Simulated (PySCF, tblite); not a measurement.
# BH4HfNaO3S3Si, a fragment of a glass network (3-ring): infrared bands, NMR shifts, interaction energy and core binding energies

Aim: the infrared bands, NMR shifts, interaction energy and core binding energies of `[O-][Hf]1([OH])[S][SiH2]SB(O)[S]1` with `[Na+]`. It is drawn as: Hf Si B3, H ends, S bridges.

Programs: tblite 0.8.0 and PySCF 2.14.0. All values are calculated, for the isolated system unless a continuum is named. Atoms count from 0, parts from 1.

## (1) The system as given

14 atoms, charge 0, multiplicity 1; geometry: rigid parts in contact. Parts: 1 = atoms 0–12, `[O-][Hf]1([OH])[S][SiH2]SB(O)[S]1`, charge -1; 2 = atom 13, `[Na+]`, charge 1.

## (2) Bringing the parts together with GFN1-xTB

What the job is given:

```
{"job": {"kind": "dock", "xc": "GFN1-xTB", "basis": "xTB"}, "charge": 0, "multiplicity": 1, "parts": [{"atoms": "0-12", "charge": -1, "multiplicity": 1}, {"atoms": "13-13", "charge": 1, "multiplicity": 1}]}
O     -0.829499    -1.906222    -2.483078
B     -0.361986    -0.916654    -1.620695
S     -0.943605     0.769786    -2.004689
Si     0.268178     2.031573    -0.807731
S      0.006554     2.107632     1.219606
Hf     0.400602    -0.263005     1.772356
O     -1.149654    -0.972600     2.637193
O      1.743758    -0.516000     2.908686
S      0.795157    -1.406516    -0.364104
H     -0.478267    -2.762218    -2.218910
H      1.662665     1.836507    -1.208886
H     -0.080928     3.345303    -1.343735
H     -1.032975    -1.347585     3.513987
Na     0.832996     1.896601     3.829855
```

Method: GFN1-xTB search for minima from random contacts, gas phase.

Started as:

```
OMP_NUM_THREADS=1 python cluster_run.py task.json out
```

One launch serves the whole session: the jobs run in the order shown.

The program printed:

```text
step      E/eV     max force
  0    -882.56420    1.653
  1    -882.63328    0.866
  2    -882.67122    0.770
  3    -882.70117    0.669
  4    -882.74344    0.709
  5    -882.79657    0.909
  6    -882.85065    0.854
  7    -882.88297    0.526
  8    -882.90619    0.340
  9    -882.92151    0.285
 10    -882.93184    0.280
 11    -882.94609    0.352
 12    -882.96251    0.419
 13    -882.97557    0.314
 14    -882.98571    0.251
 15    -882.99520    0.301
 16    -883.00588    0.420
 17    -883.01504    0.227
 18    -883.02059    0.182
 19    -883.02409    0.174
 20    -883.02925    0.211
 21    -883.03712    0.275
 22    -883.04570    0.247
 23    -883.05180    0.183
 24    -883.05589    0.184
 25    -883.06028    0.241
 26    -883.06703    0.297
 27    -883.07499    0.245
 28    -883.08101    0.271
 29    -883.08526    0.264
 30    -883.09016    0.236
 31    -883.09659    0.218
 32    -883.10286    0.181
 33    -883.10627    0.108
 34    -883.10778    0.105
 35    -883.10928    0.100
 36    -883.11150    0.131
 37    -883.11430    0.157
 38    -883.11679    0.117
 39    -883.11841    0.108
 40    -883.11948    0.095
 41    -883.12043    0.094
 42    -883.12166    0.114
 43    -883.12312    0.113
 44    -883.12447    0.122
 45    -883.12548    0.107
 46    -883.12626    0.102
 47    -883.12711    0.076
 48    -883.12804    0.066
 49    -883.12868    0.073
 50    -883.12935    0.077
 51    -883.13004    0.063
 52    -883.13086    0.082
 53    -883.13156    0.078
 54    -883.13206    0.066
 55    -883.13247    0.052
 56    -883.13293    0.076
 57    -883.13347    0.077
 58    -883.13404    0.086
 59    -883.13462    0.059
 60    -883.13509    0.051
 61    -883.13554    0.066
 62    -883.13585    0.045
 63    -883.13610    0.082
 64    -883.13640    0.068
 65    -883.13688    0.058
 66    -883.13735    0.055
 67    -883.13757    0.054
 68    -883.13770    0.037
 69    -883.13783    0.028
 70    -883.13807    0.040
 71    -883.13835    0.055
 72    -883.13855    0.053
 73    -883.13868    0.040
 74    -883.13881    0.028
 75    -883.13903    0.040
 76    -883.13945    0.074
 77    -883.14018    0.132
 78    -883.14119    0.153
 79    -883.14212    0.099
 80    -883.14277    0.058
 81    -883.14333    0.059
 82    -883.14416    0.106
 83    -883.14524    0.127
 84    -883.14622    0.123
 85    -883.14681    0.059
 86    -883.14704    0.044
 87    -883.14730    0.035
 88    -883.14765    0.064
 89    -883.14800    0.059
 90    -883.14843    0.048
 91    -883.14880    0.068
 92    -883.14922    0.082
 93    -883.14966    0.093
 94    -883.15013    0.053
 95    -883.15054    0.052
 96    -883.15091    0.048
 97    -883.15124    0.063
 98    -883.15170    0.073
 99    -883.15246    0.077
100    -883.15353    0.090
101    -883.15481    0.134
102    -883.15633    0.143
103    -883.15808    0.180
104    -883.16050    0.195
105    -883.16314    0.178
106    -883.16684    0.167
107    -883.16820    0.124
108    -883.16925    0.087
109    -883.16982    0.089
110    -883.17045    0.060
111    -883.17124    0.063
112    -883.17195    0.061
113    -883.17273    0.064
114    -883.17313    0.051
115    -883.17332    0.040
116    -883.17346    0.030
117    -883.17368    0.038
118    -883.17401    0.048
119    -883.17447    0.065
120    -883.17494    0.061
121    -883.17531    0.054
122    -883.17559    0.038
123    -883.17586    0.050
124    -883.17615    0.050
125    -883.17647    0.052
126    -883.17679    0.049
127    -883.17710    0.051
128    -883.17741    0.046
129    -883.17771    0.048
130    -883.17800    0.051
131    -883.17828    0.060
132    -883.17860    0.066
133    -883.17903    0.062
134    -883.17967    0.089
135    -883.18056    0.103
136    -883.18152    0.085
137    -883.18225    0.067
138    -883.18255    0.084
139    -883.18260    0.093
140    -883.18282    0.033
141    -883.18296    0.037
142    -883.18323    0.064
143    -883.18358    0.050
144    -883.18394    0.054
145    -883.18424    0.047
146    -883.18452    0.042
147    -883.18475    0.036
148    -883.18493    0.027
149    -883.18507    0.036
150    -883.18520    0.042
151    -883.18536    0.037
152    -883.18557    0.030
153    -883.18574    0.029
154    -883.18584    0.026
155    -883.18591    0.030
156    -883.18597    0.027
157    -883.18605    0.030
158    -883.18617    0.032
159    -883.18636    0.046
160    -883.18665    0.057
161    -883.18705    0.055
162    -883.18742    0.052
163    -883.18776    0.073
164    -883.18812    0.051
165    -883.18863    0.058
166    -883.18915    0.068
167    -883.18964    0.066
168    -883.19011    0.063
169    -883.19048    0.059
170    -883.19063    0.070
171    -883.19092    0.042
172    -883.19104    0.037
173    -883.19121    0.024
174    -883.19133    0.026
175    -883.19145    0.036
176    -883.19154    0.027
177    -883.19161    0.018
178    -883.19168    0.033
179    -883.19175    0.037
180    -883.19185    0.030
181    -883.19194    0.024
182    -883.19202    0.018
183    -883.19208    0.028
184    -883.19215    0.033
185    -883.19224    0.028
186    -883.19235    0.023
187    -883.19247    0.025
188    -883.19258    0.031
189    -883.19271    0.036
190    -883.19288    0.035
191    -883.19309    0.034
192    -883.19330    0.027
193    -883.19349    0.031
194    -883.19367    0.040
195    -883.19385    0.046
196    -883.19405    0.042
197    -883.19420    0.031
198    -883.19431    0.029
199    -883.19445    0.028
200    -883.19459    0.025
201    -883.19459    0.025
202    -883.19516    0.021
203    -883.19523    0.008

distinct minima (kcal/mol above the one taken): 0.00 0.38
by PBE0-D3(BJ)/def2-SVP single points: 0.00 18.54
binding energy -129.301 kcal/mol
```

Hardware: 1 thread of Arm Neoverse V2, shared host.

The steps of the relaxation:

```
step  energy from step 0 (eV)  largest force (eV/Å)
   0                   0.0000                1.6535
   8                  -0.3420                0.3396
  16                  -0.4417                0.4192
  24                  -0.4917                0.1836
  32                  -0.5387                0.1808
  40                  -0.5553                0.0952
  48                  -0.5638                0.0661
  56                  -0.5687                0.0760
  64                  -0.5722                0.0684
  72                  -0.5743                0.0530
  80                  -0.5786                0.0583
  88                  -0.5834                0.0643
  96                  -0.5867                0.0474
 104                  -0.5963                0.1946
 112                  -0.6078                0.0609
 120                  -0.6107                0.0603
 128                  -0.6132                0.0462
 136                  -0.6173                0.0856
 144                  -0.6197                0.0535
 152                  -0.6214                0.0306
 160                  -0.6224                0.0569
 168                  -0.6259                0.0634
 176                  -0.6273                0.0272
 184                  -0.6279                0.0325
 192                  -0.6291                0.0266
 200                  -0.6304                0.0246
 203                  -0.6310                0.0083
```

Close pairs (by a distance rule), those that changed most:

```
    bond  before (Å)  after (Å)  change (Å)
  S2–Hf5       4.140      2.976      -1.164
 O7–Na13       2.738      1.986      -0.753
  B1–Hf5       3.539      3.092      -0.446
 Si3–Hf5       3.455      3.238      -0.218
 S4–Na13       2.746      2.564      -0.182
 Hf5–H12       2.503      2.653      +0.150
Hf5–Na13       3.014      3.108      +0.094
  S4–Hf5       2.466      2.545      +0.079
```

The start already departs from the parts as drawn, at S4–Na13.

Bonds that formed: S2–Hf5, O7–Na13.

Contacts between the parts in the structure taken on (a selection, picked against the atoms' radii; other short pairs can be missing):

```
    atoms  distance (Å)  kind (by distance and angle)  angle (°)
O7···Na13          1.99              bonding distance          –
S4···Na13          2.56              bonding distance          –
```

Minima and a leading contact of each: 0.00 kcal/mol, O7···Na13 1.99 Å (bond); 0.38 kcal/mol, O6···Na13 2.19 Å (bond).

## (3) Infrared spectrum: GFN1-xTB

What the job is given:

```
{"job": {"kind": "ir", "xc": "GFN1-xTB", "basis": "xTB"}, "charge": 0, "multiplicity": 1, "parts": [{"atoms": "0-12", "charge": -1, "multiplicity": 1}, {"atoms": "13-13", "charge": 1, "multiplicity": 1}]}
O     -0.207671    -1.718091    -2.522761
B     -0.107368    -1.173615    -1.272650
S     -1.194841     0.320231    -0.956379
Si     0.036005     2.015192    -0.693269
S      0.961004     2.136835     1.137433
Hf     0.126862    -0.210418     1.656579
O     -1.618240    -0.582679     2.292160
O      1.246115    -0.283598     3.073525
S      0.910524    -1.837506     0.002719
H      0.313365    -2.516200    -2.643563
H      1.029634     2.092834    -1.760819
H     -0.905965     3.113387    -0.873853
H     -1.970634    -0.899407     3.127256
Na     2.214230     1.439662     3.263442
```

Method: GFN1-xTB harmonic vibrations, gas phase.

The program printed:

```text
mode    cm-1     km/mol
  1      23.3      2.72
  2      43.4      7.77
  3      53.1      0.93
  4      59.8      6.44
  5      74.7      4.26
  6      86.4      0.79
  7     118.6      3.95
  8     121.0      9.96
  9     148.1    109.21
 10     159.2      9.50
 11     196.8     19.36
 12     205.0      0.95
 13     245.1     37.80
 14     290.0     18.32
 15     323.7     57.84
 16     344.7    132.65
 17     352.8    242.69
 18     390.0    188.02
 19     419.4     10.06
 20     479.8     18.62
 21     517.9     72.44
 22     526.7    321.87
 23     560.0    153.79
 24     565.7    110.62
 25     644.6      1.28
 26     656.3    185.19
 27     743.7    402.35
 28     768.2    252.02
 29     814.8    104.33
 30     884.2    370.15
 31    1017.0    450.46
 32    1221.2    656.91
 33    2129.7    339.99
 34    2152.8    206.18
 35    3680.3     53.72
 36    3681.2     44.21
```

Hardware: 1 thread of Arm Neoverse V2, shared host.

The strongest bands and the atoms that carry them:

```
cm⁻¹  km/mol                      atoms
 527   321.9  H9 48 %, B1 14 %, O0 12 %
 744   402.4         H10 42 %, H11 41 %
 884   370.1         H10 48 %, H11 47 %
1017   450.5           H9 46 %, B1 42 %
1221   656.9           B1 68 %, O0 30 %
2130   340.0                   H10 90 %
```

Strongest bands of the parts alone (cm⁻¹, km/mol): part 1: 776 (481), 1075 (555), 1128 (541). Tight-binding stretches of bonds to Ge, As and heavier atoms can be hundreds of cm⁻¹ off.

On forming the cluster at 298.15 K and 1 atm (harmonic, kcal/mol): zero-point energy +0.53, all enthalpy terms beyond the electronic energy +0.25, −TΔS +8.21.

## (4) Nuclear shieldings: PBE0/def2-SVP+pcSseg-1

The job, as its differences from that of step 3:

```diff
@@ -1,2 +1,2 @@
-{"job": {"kind": "ir", "xc": "GFN1-xTB", "basis": "xTB"}, "charge": 0, "multiplicity": 1, "parts": [{"atoms": "0-12", "charge": -1, "multiplicity": 1}, {"atoms": "13-13", "charge": 1, "multiplicity": 1}]}
+{"job": {"kind": "nmr", "xc": "PBE0", "basis": {"default": "pcSseg-1", "Hf": "def2-SVP"}}, "charge": 0, "multiplicity": 1, "parts": [{"atoms": "0-12", "charge": -1, "multiplicity": 1}, {"atoms": "13-13", "charge": 1, "multiplicity": 1}]}
 O     -0.207671    -1.718091    -2.522761
```

Method: GIAO PBE0/pcSseg-1 Hf:def2-SVP NMR shielding, scalar relativity only through core potentials, gas phase.

The program printed:

```text
coarse grid: 70920 points
cycle   1  E = -1946.0261556393  dE = -1.101e+01  |g| = 1.692e+00  |ddm| = 8.146e+00
cycle   2  E = -1934.9031528590  dE =  1.112e+01  |g| = 4.058e+00  |ddm| = 1.269e+01
cycle   3  E = -1945.9909314183  dE = -1.109e+01  |g| = 1.803e+00  |ddm| = 1.249e+01
cycle   4  E = -1946.4573008152  dE = -4.664e-01  |g| = 1.034e+00  |ddm| = 7.115e-01
cycle   5  E = -1946.7002563070  dE = -2.430e-01  |g| = 4.126e-01  |ddm| = 9.440e-01
cycle   6  E = -1946.7290524873  dE = -2.880e-02  |g| = 2.347e-01  |ddm| = 5.467e-01
cycle   7  E = -1946.7394053756  dE = -1.035e-02  |g| = 7.470e-02  |ddm| = 2.276e-01
cycle   8  E = -1946.7405825910  dE = -1.177e-03  |g| = 1.226e-02  |ddm| = 7.867e-02
cycle   9  E = -1946.7406160104  dE = -3.342e-05  |g| = 3.918e-03  |ddm| = 1.682e-02
cycle  10  E = -1946.7406189318  dE = -2.921e-06  |g| = 1.637e-03  |ddm| = 4.791e-03
final grid: 140176 points
cycle  11  E = -1946.7406521481  dE =  1.489e-06  |g| = 3.341e-03  |ddm| = 4.154e-03
cycle  12  E = -1946.7406431876  dE =  8.961e-06  |g| = 7.587e-03  |ddm| = 7.310e-03
cycle  13  E = -1946.7406541638  dE = -1.098e-05  |g| = 8.826e-04  |ddm| = 5.125e-03
cycle  14  E = -1946.7406543124  dE = -1.485e-07  |g| = 6.548e-05  |ddm| = 6.184e-04
cycle  15  E = -1946.7406543133  dE = -9.059e-10  |g| = 1.597e-05  |ddm| = 7.996e-05
converged SCF energy = -1946.7406543133

GIAO shielding tensors (ppm)
atom      isotropic    diamagn.    paramagn.     s11        s22        s33       span
  0 O      138.794     382.161    -243.367      1.769    173.737    240.876    239.107
  1 B       56.244     196.489    -140.245     11.783     66.791     90.158     78.375
  2 S      676.821    1060.754    -383.933    575.125    672.783    782.555    207.430
  3 Si     380.142     878.462    -498.320    321.722    395.452    423.252    101.529
  4 S      706.209    1062.680    -356.472    492.452    785.979    840.196    347.744
  5 Hf         nan         nan         nan        nan        nan        nan        nan
  6 O      102.359     390.291    -287.932   -145.174    154.435    297.815    442.989
  7 O     -297.169     398.139    -695.309   -717.456   -452.448    278.396    995.853
  8 S      456.035    1062.273    -606.239    280.783    454.022    633.299    352.516
  9 H       25.861      29.675      -3.814     20.812     23.005     33.766     12.954
 10 H       26.079      27.797      -1.718     21.024     25.059     32.153     11.130
 11 H       26.090      27.706      -1.617     20.789     24.840     32.640     11.851
 12 H       25.675      30.031      -4.356     19.658     22.450     34.917     15.259
 13 Na     554.330     629.062     -74.731    531.963    549.914    581.114     49.151

== part 1 alone, relaxed ==
coarse grid: 64808 points
cycle   1  E = -1783.8584557908  dE = -1.127e+01  |g| = 1.655e+00  |ddm| = 8.058e+00
cycle   2  E = -1771.5397345108  dE =  1.232e+01  |g| = 4.025e+00  |ddm| = 1.705e+01
cycle   3  E = -1783.6748323889  dE = -1.214e+01  |g| = 1.921e+00  |ddm| = 1.696e+01
cycle   4  E = -1784.2114047129  dE = -5.366e-01  |g| = 1.133e+00  |ddm| = 8.096e-01
cycle   5  E = -1784.5114050086  dE = -3.000e-01  |g| = 5.041e-01  |ddm| = 1.049e+00
cycle   6  E = -1784.5599381127  dE = -4.853e-02  |g| = 2.552e-01  |ddm| = 6.556e-01
cycle   7  E = -1784.5701417637  dE = -1.020e-02  |g| = 1.329e-01  |ddm| = 2.554e-01
cycle   8  E = -1784.5734972034  dE = -3.355e-03  |g| = 3.180e-02  |ddm| = 1.117e-01
cycle   9  E = -1784.5737035990  dE = -2.064e-04  |g| = 7.563e-03  |ddm| = 2.998e-02
cycle  10  E = -1784.5737131707  dE = -9.572e-06  |g| = 3.410e-03  |ddm| = 8.006e-03
cycle  11  E = -1784.5737154431  dE = -2.272e-06  |g| = 7.114e-04  |ddm| = 2.831e-03
final grid: 128864 points
cycle  12  E = -1784.5736789510  dE =  2.456e-07  |g| = 1.442e-03  |ddm| = 2.051e-03
cycle  13  E = -1784.5736767296  dE =  2.221e-06  |g| = 3.656e-03  |ddm| = 3.377e-03
cycle  14  E = -1784.5736793370  dE = -2.607e-06  |g| = 4.126e-04  |ddm| = 2.388e-03
cycle  15  E = -1784.5736793711  dE = -3.405e-08  |g| = 3.391e-05  |ddm| = 3.335e-04
cycle  16  E = -1784.5736793713  dE = -2.196e-10  |g| = 8.757e-06  |ddm| = 3.966e-05
converged SCF energy = -1784.5736793713

GIAO shielding tensors (ppm)
atom      isotropic    diamagn.    paramagn.     s11        s22        s33       span
  0 O      143.510     383.598    -240.088     21.519    195.717    213.295    191.776
  1 B       51.832     194.811    -142.979     15.337     54.340     85.819     70.482
  2 S      579.592    1059.970    -480.378    496.497    585.865    656.414    159.917
  3 Si     387.472     878.674    -491.202    305.400    403.529    453.487    148.087
  4 S      679.549    1062.293    -382.744    586.323    694.187    758.137    171.814
  5 Hf         nan         nan         nan        nan        nan        nan        nan
  6 O      107.369     390.221    -282.853   -197.313    229.469    289.951    487.264
  7 O     -445.177     398.623    -843.799   -931.315   -649.306    245.091   1176.406
  8 S      525.063    1064.427    -539.364    406.278    511.452    657.459    251.181
  9 H       26.972      31.673      -4.701     21.673     25.383     33.860     12.187
 10 H       26.146      29.529      -3.383     21.786     25.116     31.538      9.752
 11 H       26.675      28.669      -1.994     21.573     25.523     32.927     11.354
 12 H       24.819      30.478      -5.659     20.209     23.239     31.010     10.801

== part 2 alone, relaxed ==
coarse grid: 1624 points
cycle   1  E = -161.9715074459  dE =  1.673e-01  |g| = 6.850e-02  |ddm| = 7.029e-01
cycle   2  E = -161.9719439125  dE = -4.365e-04  |g| = 5.374e-02  |ddm| = 4.101e-02
cycle   3  E = -161.9722074963  dE = -2.636e-04  |g| = 2.838e-03  |ddm| = 1.404e-02
cycle   4  E = -161.9722082781  dE = -7.818e-07  |g| = 3.108e-05  |ddm| = 9.388e-04
final grid: 11320 points
cycle   5  E = -161.9783834447  dE = -8.667e-07  |g| = 2.388e-03  |ddm| = 1.401e-03
cycle   6  E = -161.9783837181  dE = -2.734e-07  |g| = 1.633e-03  |ddm| = 1.096e-03
cycle   7  E = -161.9783839614  dE = -2.434e-07  |g| = 2.340e-06  |ddm| = 4.464e-04
cycle   8  E = -161.9783839614  dE = -4.832e-13  |g| = 2.916e-08  |ddm| = 7.429e-07
converged SCF energy = -161.9783839614

GIAO shielding tensors (ppm)
atom      isotropic    diamagn.    paramagn.     s11        s22        s33       span
  0 Na     623.529     623.529       0.000    623.529    623.529    623.529      0.000
```

Run time: 2.1 min. Hardware: 1 thread of Arm Neoverse V2, shared host; peak memory 1.1 GiB.

No reference compound was run at this level, so shieldings alone are listed.

```
atoms                         environment  σ (ppm)
  H12  hydrogen on an oxygen bonded to Hf    25.68
   H9   hydrogen on an oxygen bonded to B    25.86
  H10                                        26.08
  H11                                        26.09
   O7             oxygen bonded to Hf, Na   -297.2
   O6              oxygen bonded to Hf, H    102.4
   O0               oxygen bonded to B, H    138.8
   B1              boron bonded to O, 2 S     56.2
   S8              sulfur bonded to B, Hf      456
   S2          sulfur bonded to B, Hf, Si      677
   S4         sulfur bonded to Hf, Na, Si      706
  Si3                                        380.1
 Na13                                          554
```

Atoms past Kr carry core potentials, so their printed shieldings have no meaning and are left out of the table.

The run also stored atomic charges by several schemes (e):

```
atoms  Mulliken  ESP fit
   O0     -0.36    -0.57
   B1      0.39     0.44
   S2     -0.46    -0.27
  Si3      0.57     0.24
   S4     -0.80    -0.62
  Hf5      1.11     1.22
   O6     -0.54    -0.78
   O7     -0.72    -0.86
   S8     -0.48    -0.50
 Na13      0.86     0.85
```

Mayer bond orders: O0–B1 1.28, B1–S2 0.85, S2–Si3 0.92, Si3–S4 1.01, S4–Hf5 0.61, Hf5–O6 1.12, Hf5–O7 1.75, Hf5–S8 0.76, S8–B1 1.24, S2–Hf5 0.16, S4–Na13 0.06, O7–Na13 0.18.

With diffuse functions Mulliken charges and Mayer bond orders lose their meaning; the other schemes are steadier.

Against the parts alone, each relaxed by itself:

```
atom  σ alone (ppm)  σ in the cluster  shift on binding (ppm)
  O7        -445.18           -297.17                 -148.01
  S2         579.59            676.82                  -97.23
Na13         623.53            554.33                  +69.20
  S8         525.06            456.03                  +69.03
  S4         679.55            706.21                  -26.66
  H9          26.97             25.86                   +1.11
 H12          24.82             25.68                   -0.86
 H11          26.67             26.09                   +0.58
 H10          26.15             26.08                   +0.07
```

[end of part 1 of 3]
